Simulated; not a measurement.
# Rb3Mn: a trial structure relaxed, part 3 of 3

Aim: relax Rb3Mn from this start, Ni3Sn (D0_19) type (P6_3/mmc, No. 194), and see where it ends.

DFT PBE, scalar-relativistic, plane waves, PAW. The steps go on from the part before.

## Step 4: Full relaxation

input.yaml

```yaml
crystal:
  lattice:
    - [8.9368781023, 0.0, 0.0]
    - [-4.4684390512, 7.7395634671, 0.0]
    - [0.0, 0.0, 6.9948354277]
  atoms:
    - { symbol: Rb, position: [0.8227788785, 0.6455577571, 0.25] }
    - { symbol: Rb, position: [0.1772211215, 0.8227788785, 0.75] }
    - { symbol: Rb, position: [0.3544422429, 0.1772211215, 0.25] }
    - { symbol: Rb, position: [0.1772211215, 0.3544422429, 0.75] }
    - { symbol: Rb, position: [0.8227788785, 0.1772211215, 0.25] }
    - { symbol: Rb, position: [0.6455577571, 0.8227788785, 0.75] }
    - { symbol: Mn, position: [0.3333333333, 0.6666666667, 0.25], spin: 5.24 }
    - { symbol: Mn, position: [0.6666666667, 0.3333333333, 0.75], spin: 5.24 }
basis:
  ecutwfc: 420
kpoints:
  mp_grid: { grid: [6, 6, 6] }
hamiltonian:
  xc: pbe
scf:
  occupations: { method: gaussian, width: 0.1 }
output:
  forces: true
  stress: true
  eigenvalues: true
  populations: true
magnetization:
  spin_polarized: true
relax:
  adjacent_minimum: "off"
  f_tol: 0.01
  max_steps: 80
  cell: { stress_tol: 0.05 }
```

Run with:

```sh
dft run input.yaml --threads 1 --pin off --max-ram 2560MiB --backend cpu --events-out ev --progress --plain --runs-dir out
```

What it wrote:

```text
Warning: where an SCF of this run starts from atoms to list the orders of its open shells, Mn (sites 6, 7, from 0) starts with 5.00 μB on its 3d shell, in the place of the 5.24 μB that the deck gives it: its open shells can hold no more by Hund's first rule. To start from spheres of the given moment, type scf.initial_density.shell_occupations: []
Warning: RAYON_NUM_THREADS=1 ignored (pool sized by the plan → 1); use --threads N
Engine: dft, aarch64-unknown-linux-gnu
Pseudopotentials: kind: paw
Pseudopotential: Rb, paw, valence charge 9, recommended cutoff 420 eV (normal), Rb.paw
Pseudopotential: Mn, paw, valence charge 15, recommended cutoff 420 eV (normal), Mn.paw
Functional definition: PBE
  parameter kappa = 0.804
  parameter beta = 0.06672455060314922
  exchange = pbe_x(kappa = kappa, mu = beta*pi^2/3)
  correlation = pbe_c(beta = beta)
Crystal: 8 atoms, lattice volume = 483.816 Å³
Basis set: ecut = 420 eV, 9401 PW (Γ), exchange–correlation on 120×120×96 points (8 copies of the dense FFT grid, shifted against one another)
Bands: 57, of which v1, the nominal top of the filled ones, is band 42 counted from 1 (41 counted from 0)
Symmetry: 24 space group operations
Space group: P63/mmc (ITA 194), of the structure as read, at distance tolerance 7.9e-5 Å
Magnetic group: BNS 194.263 (UNI 1493), of the structure as read, at distance tolerance 7.9e-5 Å
k-points: 28 of 216
Non-local potential: Rb, projectors of the file, l = 0: 3, l = 1: 2, l = 2: 2
Non-local potential: Mn, projectors of the file, l = 0: 3, l = 1: 2, l = 2: 3, l = 3: 1
PAW form: soft (Blöchl's): semilocal exchange-correlation on the pseudo side does not see the compensation charge
PAW one-centre angular grid: Rb, 110 points (default); XC on 64 Gauss nodes
PAW one-centre angular grid: Mn, 590 points (default); XC on 64 Gauss nodes
Initial density: superposition of atomic densities (chi_scale 0.1, normalization cell, long waves kept (reshape's long-wave potential 0.03 eV rms))
Starting moments: Σ|m| = 10.48 μB on 2 of 8 sites
Initial wavefunctions: pseudopotential atomic-orbital guess
Functional: x = pbe(κ = 0.804, μ = 0.2195149727645171), c = pbe(β = 0.06672455060314922)
SCF iter   1: F=—  HF=-27396.758068 eV  |F-HF|=—  |Δ(HF+E_count)|=         —  Δρ=9.72e-3 (↑9.72e-3 ↓5.47e-3)  dr2=2.69e0  dr2_m=4.27e-2  M=10.132 μB ∫|m|=10.305 μB  β_m=0.30  ethr=3.10e-3  ⟨swp⟩=11.5  Hψ=15464  notcnv=0
Mixer restart at iter 1: flushing history
preconditioner: auto → Kerker (q_TF=auto, 2.038 Å⁻¹)  [metal: Δε(μ)=0.014 eV  Ē_g=3.443 eV  σ=0.100 eV  W_gap=0.08  n_scr=70 (ndim 8)  ℏωp=7.5 eV  f_vac=0.000  D(μ)=6.54/eV (n_scr^D=26)]
spin=Collinear: Kerker preconditioning applied to the charge; magnetization (m = ρ↑ − ρ↓) channel mixes plain (no charge-response kernel on spin).
SCF iter   2: F=—  HF=-27396.372542 eV  |F-HF|=—  |Δ(HF+E_count)|=   3.86e-1  Δρ=4.05e-3 (↑4.04e-3 ↓4.05e-3)  dr2=1.18e0  dr2_m=2.50e-3  M=10.110 μB ∫|m|=10.364 μB  β_m=0.46  ethr=3.10e-3  ⟨swp⟩=2.9  Hψ=5058  notcnv=0  defer=217
SCF iter   3: F=—  HF=-27396.137881 eV  |F-HF|=—  |Δ(HF+E_count)|=   2.35e-1  Δρ=1.97e-3 (↑1.97e-3 ↓1.87e-3)  dr2=1.69e-1  dr2_m=2.66e-4  M=9.984 μB ∫|m|=10.372 μB  β_m=0.59  ethr=1.40e-3  ⟨swp⟩=3.0  Hψ=4790  notcnv=0  defer=234
SCF iter   4: F=—  HF=-27396.206973 eV  |F-HF|=—  |Δ(HF+E_count)|=         —  Δρ=2.61e-3 (↑6.62e-4 ↓2.61e-3)  dr2=2.26e-2  dr2_m=1.01e-2  M=9.788 μB ∫|m|=10.281 μB  β_m=0.59  ethr=2.01e-4  ⟨swp⟩=2.5  Hψ=4649  notcnv=0  defer=233
Mixer restart at iter 4: flushing history
SCF iter   5: F=—  HF=-27396.279666 eV  |F-HF|=—  |Δ(HF+E_count)|=   7.27e-2  Δρ=2.39e-3 (↑1.10e-3 ↓2.39e-3)  dr2=1.71e-2  dr2_m=1.28e-2  M=9.685 μB ∫|m|=10.217 μB  β_m=0.79  ethr=2.69e-5  ⟨swp⟩=2.0  Hψ=4894  notcnv=0  defer=233
SCF iter   6: F=—  HF=-27396.334887 eV  |F-HF|=—  |Δ(HF+E_count)|=   5.52e-2  Δρ=2.00e-3 (↑1.05e-3 ↓2.00e-3)  dr2=1.83e-2  dr2_m=9.73e-3  M=9.577 μB ∫|m|=10.144 μB  β_m=0.37  ethr=2.04e-5  ⟨swp⟩=2.1  Hψ=4466  notcnv=0  defer=231
SCF iter   7: F=—  HF=-27396.366180 eV  |F-HF|=—  |Δ(HF+E_count)|=   3.13e-2  Δρ=9.50e-4 (↑6.90e-4 ↓9.50e-4)  dr2=3.50e-3  dr2_m=2.79e-3  M=9.486 μB ∫|m|=10.084 μB  β_m=0.66  ethr=2.04e-5  ⟨swp⟩=2.0  Hψ=4332  notcnv=0  defer=231
SCF iter   8: F=—  HF=-27396.378803 eV  |F-HF|=—  |Δ(HF+E_count)|=   1.26e-2  Δρ=1.18e-4 (↑7.09e-5 ↓1.18e-4)  dr2=2.66e-4  dr2_m=9.21e-6  M=9.376 μB ∫|m|=10.016 μB  β_m=0.83  ethr=4.16e-6  ⟨swp⟩=3.0  Hψ=5171  notcnv=0  defer=237
SCF iter   9: F=—  HF=-27396.379022 eV  |F-HF|=—  |Δ(HF+E_count)|=   2.19e-4  Δρ=7.32e-5 (↑3.45e-5 ↓7.32e-5)  dr2=8.94e-5  dr2_m=4.77e-6  M=9.363 μB ∫|m|=10.011 μB  β_m=0.92  ethr=3.17e-7  ⟨swp⟩=2.1  Hψ=4201  notcnv=0  defer=237
SCF iter  10: F=—  HF=-27396.379094 eV  |F-HF|=—  |Δ(HF+E_count)|=   7.20e-5  Δρ=3.40e-5 (↑1.52e-5 ↓3.40e-5)  dr2=8.02e-6  dr2_m=1.67e-6  M=9.347 μB ∫|m|=10.005 μB  β_m=0.96  ethr=1.06e-7  ⟨swp⟩=3.2  Hψ=6101  notcnv=0  defer=238
SCF iter  11: F=—  HF=-27396.379112 eV  |F-HF|=—  |Δ(HF+E_count)|=   1.81e-5  Δρ=1.69e-5 (↑9.38e-6 ↓1.69e-5)  dr2=2.05e-6  dr2_m=3.05e-7  M=9.347 μB ∫|m|=10.005 μB  β_m=0.98  ethr=9.55e-9  ⟨swp⟩=2.0  Hψ=5531  notcnv=0  defer=238
SCF iter  12: F=—  HF=-27396.379116 eV  |F-HF|=—  |Δ(HF+E_count)|=   3.87e-6  Δρ=7.00e-6 (↑4.01e-6 ↓7.00e-6)  dr2=4.90e-7  dr2_m=3.97e-8  M=9.346 μB ∫|m|=10.004 μB  β_m=0.99  ethr=2.44e-9  ⟨swp⟩=2.5  Hψ=5759  notcnv=0  defer=238
SCF iter  13: F=—  HF=-27396.379117 eV  |F-HF|=—  |Δ(HF+E_count)|=   6.19e-7  Δρ=3.12e-6 (↑1.28e-6 ↓3.12e-6)  dr2=8.04e-8  dr2_m=1.23e-8  M=9.345 μB ∫|m|=10.004 μB  β_m=0.99  ethr=5.83e-10  ⟨swp⟩=2.1  Hψ=5659  notcnv=0  defer=238
SCF iter  14: F=—  HF=-27396.379117 eV  |F-HF|=—  |Δ(HF+E_count)|=   8.03e-8  Δρ=1.70e-6 (↑5.39e-7 ↓1.70e-6)  dr2=3.12e-8  dr2_m=1.81e-9  M=9.345 μB ∫|m|=10.004 μB  β_m=1.00  ethr=9.57e-11  ⟨swp⟩=2.9  Hψ=5886  notcnv=0  defer=238
SCF iter  15: F=-27396.379117 eV  HF=-27396.379117 eV  |F-HF|=6.26e-9  |Δ(HF+E_count)|=   3.17e-8  Δρ=7.96e-7 (↑2.47e-7 ↓7.96e-7)  dr2=8.29e-9  dr2_m=4.79e-10  M=9.345 μB ∫|m|=10.004 μB  ethr=3.71e-11  ⟨swp⟩=11.6  Hψ=14454  notcnv=0
SCF 1 converged in 15 iterations: F = -27396.379117 eV  dr2 = 8.29e-9
relax step   1: F+E_penalty+E_count = -27396.37911689 eV  Δ(F+E_penalty+E_count) = +0.000e0 eV  max|allowed force component| = 3.476e-3 eV/Å  Δτ_max = 0.0000 Å  P = +0.032 GPa  Ω = 483.816 Å³  (15 SCF iters, dr2 threshold 1.00e-7 eV, accepted)
[... 15 lines left out ...]
relax step   2: F+E_penalty+E_count = -27396.37937134 eV  Δ(F+E_penalty+E_count) = -2.544e-4 eV  max|allowed force component| = 2.769e-3 eV/Å  Δτ_max = 0.0010 Å  P = +0.027 GPa  Ω = 484.384 Å³  energy of the carried Pulay correction = -1.737e-5 eV  (7 SCF iters, dr2 threshold 7.00e-9 eV, accepted)
[... 18 lines left out ...]
relax step   3: F+E_penalty+E_count = -27396.38029607 eV  Δ(F+E_penalty+E_count) = -9.247e-4 eV  max|allowed force component| = 3.250e-3 eV/Å  Δτ_max = 0.0049 Å  P = -0.007 GPa  Ω = 488.522 Å³  energy of the carried Pulay correction = -1.434e-4 eV  (12 SCF iters, accepted)
[... 16 lines left out ...]
relax step   4: F+E_penalty+E_count = -27396.38031869 eV  Δ(F+E_penalty+E_count) = -2.262e-5 eV  max|allowed force component| = 3.661e-3 eV/Å  Δτ_max = 0.0045 Å  P = -0.004 GPa  Ω = 488.387 Å³  energy of the carried Pulay correction = -1.395e-4 eV  (11 SCF iters, accepted)
[... 15 lines left out ...]
relax step   5: F+E_penalty+E_count = -27396.38045305 eV  Δ(F+E_penalty+E_count) = -1.344e-4 eV  max|allowed force component| = 3.660e-3 eV/Å  Δτ_max = 0.0000 Å  P = -0.005 GPa  Ω = 488.387 Å³  stress off target by 1.15e-2 GPa  SCF on the basis re-selected at this cell (its energy is not comparable with the rows above)  (8 SCF iters)
basis re-selected at this cell: Δ(F+E_penalty+E_count) = -1.344e-4 eV, ΔP = -0.000 GPa vs the last step (what re-selecting the basis moved, of the pressure what is left beyond the Pulay correction that the steps carried, after the strain that the cell walked since its last selection, with what the two solves' SCF thresholds leave and, on support functions, any second-order correction that the steps lacked; it is no measure of the basis error at this ecutwfc). The dense FFT grid was sized anew with the basis: this SCF ran on 64×64×48 points, the steps before it on 60×60×48, so part of this shift can come from that change (see relax.cell in the input reference). This SCF's stress stands 1.15e-2 GPa from its target on what of the cell is left free (relax.cell.stress_tol is 5.00e-2 GPa) and its largest allowed force component is 3.66e-3 eV/Å (relax.f_tol is 1.00e-2 eV/Å): within both
an SCF from antiferromagnetic starting moments (0.00, 0.00, 0.00, 0.00, 0.00, 0.00, -5.24, 5.24 Bohr magnetons, atom by atom) was not made, so that it is not known whether that order lies lower: the deck asks for what bars it, or types moments that do (magnetization.spin_polarized, in the input reference, names some of the keys), or the run goes by scf.lower_state_search: light, the default, which as a rule tries one only behind a close that has lost an order of both signs, or on which an open d or half-filled 4f shell of a PAW file has lost a moment that was set nearer to Hund's than to what is left; or, under a Hubbard U, one that names an f shell that the input leaves bare beside given moments, or a larger moment for a shell of low spin that is given one. standard, with a start from the atoms, tries one behind each close (in a relaxation, ahead of its steps or at their end). To set out from that order, type those moments (crystal.atoms[].spin; where shells were raised to Hund's moment, beside crystal.symmetry.detect: false) under scf.lower_state_search: light. The bands of the close that named these starting moments, or of the one ahead of a search that led to it (under cold or Methfessel-Paxton smearing those of the Gaussian ahead of it) read a cost of +19.32 meV for the turn to them, carried on from a small turn (+19.32 by the pairs of d shells alone)
SCF converged after 8 iterations
Magnetization: 9.3673 μB (46.6837 up, 37.3163 down)
Absolute magnetization: 10.0020 μB (∫|ρ↑−ρ↓|, with the PAW one-centre terms)
Spin contamination: 0.4031 ħ² per cell (⟨S²⟩ above its minimum at these occupations)
Per-site moments (μB) at R_I (Å): [(-0.02088201082934273, 1.7320602583609899), (-0.02088201082934225, 1.7320602583609905), (-0.020882010829342552, 1.7320602583609899), (-0.020882010829341015, 1.7320602583609905), (-0.02088201082934206, 1.7320602583609899), (-0.020882010829342358, 1.732060258360991), (4.79245427688064, 1.7487804007242402), (4.7924542768806395, 1.7487804007242402)]
Free energy (F): -27396.380453 eV
Harris-Foulkes:  -27396.380453 eV  (|F-HF|=3.64e-12)
Internal energy: -27396.324787 eV  (E = F + TS)
E sigma→0 (E₀):  -27396.352620 eV
Entropy (-TS):   -0.055666 eV (-6.958 meV/atom)
Fermi energy:    3.313539 eV
--- Per-component energies (eV) ---
  E_band       = -1479.834580
  E_kinetic    = 1735.495320
  E_local      = -10408.645026  (includes V_loc(G=0)·N_el)
  E_nonlocal   = 1549.736780
  E_hartree    = 3786.556334
  E_xc         = -993.411660
  E_vxc        = -1089.078053  (∫ρ·V_xc dr)
  E_paw        = -18322.042719  (= ΣΔE_a)
  E_vpaw       = -840.456604  (= ΣTr[D̂ρ^β])
  E_aug_tail   = -0.000025  (compensation charges beyond the density's cutoff)
  E_ewald      = -4744.013791
  E_smearing   = -0.055666  (= −TS)
  E_closure    = -0.000000  (closes the sum)
  Σ components = -27396.380453   (vs F -27396.380453, Δ=0.00e0)
--- Forces (eV/Å), atoms counted from 1 ---
  atom   1  Rb    -0.00000000     0.00366047     0.00000000
  atom   2  Rb    -0.00317006     0.00183024     0.00000000
  atom   3  Rb    -0.00317006    -0.00183024     0.00000000
  atom   4  Rb     0.00000000    -0.00366047     0.00000000
  atom   5  Rb     0.00317006    -0.00183024     0.00000000
  atom   6  Rb     0.00317006     0.00183024     0.00000000
  atom   7  Mn    -0.00000000    -0.00000000     0.00000000
  atom   8  Mn     0.00000000     0.00000000     0.00000000
  max |Σ_I F_I| component: 1.01e-17 eV/Å
--- Stress (GPa, compression-positive) ---
       -0.001081      -0.000000       0.000000
       -0.000000      -0.001081       0.000000
        0.000000       0.000000      -0.011513
  P = ⅓ Tr σ = -0.0046 GPa (-0.046 kbar)
--- Band table (eV; the first three rows and the last of 56) ---
  k-point 0 ↑: bands = ["-79.2291", "-79.2291", "-47.9892", "-47.9892", "-47.9892", "-47.9892", "-47.9375", "-47.9375", "-25.3180", "-25.3034", "-25.3011", "-25.3011", "-25.2941", "-25.2941", "-9.6006", "-9.5435", "-9.5141", "-9.4605", "-9.4605", "-9.4547", "-9.4547", "-9.4316", "-9.4316", "-9.3673", "-9.3413", "-9.3413", "-9.3296", "-9.3296", "-9.3216", "-9.3096", "-9.3096", "-9.2843", "-0.3049", "-0.3049", "-0.3023", "-0.3023", "-0.2803", "-0.2692", "-0.2675", "-0.2675", "-0.2514", "-0.2514", "0.0268", "0.8783", "3.1158", "3.3912", "3.3912", "3.5073", "3.5073", "3.7526", "4.2425", "4.4711", "4.8995", "5.4463", "5.4463", "5.5616", "5.5616"]
[... 3 lines left out ...]
--- Relaxed structure (4 steps of the walk, 4 accepted, 1 SCFs on fresh bases) ---
  F+E_penalty+E_count = -27396.38045305 eV   max|allowed force component| = 3.660e-3 eV/Å   (the final SCF, on the basis selected at the relaxed cell)
  cell:  # Å, volume = 488.3873 Å³
    - [9.004110277021232, 2.9084824794931242e-11, -1.041401801898635e-30]
    - [-4.502055138535804, 7.797788238362382, -2.798320463467224e-19]
    - [1.8304313406311867e-33, -2.529056218627799e-19, 6.955881076841673]
  atoms:
    - { symbol: Rb, position: [0.8221117478750719, 0.6442234957501438, 0.24999999999999994] }
    - { symbol: Rb, position: [0.1778882521249279, 0.8221117478750719, 0.7499999999999999] }
    - { symbol: Rb, position: [0.35577650424985596, 0.1778882521249279, 0.24999999999999994] }
    - { symbol: Rb, position: [0.17788825212492795, 0.3557765042498559, 0.7499999999999999] }
    - { symbol: Rb, position: [0.8221117478750719, 0.17788825212492795, 0.24999999999999994] }
    - { symbol: Rb, position: [0.644223495750144, 0.822111747875072, 0.7499999999999999] }
    - { symbol: Mn, position: [0.33333333333333326, 0.6666666666666666, 0.24999999999999994] }
    - { symbol: Mn, position: [0.6666666666666666, 0.33333333333333326, 0.7499999999999999] }
--- Löwdin populations: 8 sites ---
  site symbol       q [e]    m [muB]
     0     Rb      8.9136    -0.0408
     1     Rb      8.9136    -0.0408
     2     Rb      8.9136    -0.0408
     3     Rb      8.9136    -0.0408
     4     Rb      8.9136    -0.0408
     5     Rb      8.9136    -0.0408
     6     Mn     14.9429     4.7862
     7     Mn     14.9429     4.7862
  spilling = 0.007530 (of n_electrons = 84.000000)
```

Wall time 10 min (1 thread of Arm Neoverse V2, shared host); peak memory 1.4 GiB.

Step by step:

```
step  E - E(step 1) (eV/cell)  largest force component (eV/Å)  pressure (GPa)  volume (Å³)
   1                   0.0000                          0.0035            0.03       483.82
   2                  -0.0003                          0.0028            0.03       484.38
   3                  -0.0012                          0.0032           -0.01       488.52
   4                  -0.0012                          0.0037            0.00       488.39
   5                  -0.0013                          0.0037            0.00       488.39
```

Step 1 is the start. Step 5 repeats the geometry before it on a plane-wave basis chosen anew for that cell, so its energy need not be comparable with the rows above.

|  | before | after | change |
| --- | --- | --- | --- |
| a (Å) | 8.937 | 9.004 | +0.8 % |
| b (Å) | 8.937 | 9.004 | +0.8 % |
| c (Å) | 6.995 | 6.956 | -0.6 % |
| volume (Å³/atom) | 60.48 | 61.05 | +0.9 % |
| shortest distance (Å) | 4.185 | 4.199 | +0.3 % |
| space group (0.01 Å) | P6_3/mmc | P6_3/mmc | same |

The run keeps the 24 symmetry operations of the start, so it could not have lowered the symmetry.

Per atom:

| atom | moment in the atom's sphere (μB) | Löwdin electrons |
| --- | --- | --- |
| Rb1 | -0.02 | 8.91 |
| Rb2 | -0.02 | 8.91 |
| Rb3 | -0.02 | 8.91 |
| Rb4 | -0.02 | 8.91 |
| Rb5 | -0.02 | 8.91 |
| Rb6 | -0.02 | 8.91 |
| Mn7 | 4.79 | 14.94 |
| Mn8 | 4.79 | 14.94 |

The Löwdin counts miss 0.63 of the 84 electrons, which the atomic orbitals do not span, so they are no charges.

## Step 5: Results

This closing draws on all 3 parts. Changes of volume or cell count from the first structure of part 1.

Formation energies count from the elements, computed with the same settings in runs not shown here.

```
                          quantity                                                                       value
                              cell  a = 9.004 Å, b = 9.004 Å, c = 6.956 Å, α = 90.00°, β = 90.00°, γ = 120.00°
                       space group                                                          P6_3/mmc (No. 194)
                            volume                                                               61.05 Å³/atom
                   gap on the mesh                                                                none (metal)
formation energy from the elements                                                              +0.683 eV/atom
                    largest moment                                                                     4.79 μB
```

In words: The space group stayed P6_3/mmc, and from the first guess the volume went from 34.53 to 61.05 Å³/atom. The formation energy of +0.68 eV/atom is positive, so the elements lie lower than this structure; another structure of the compound can lie lower.
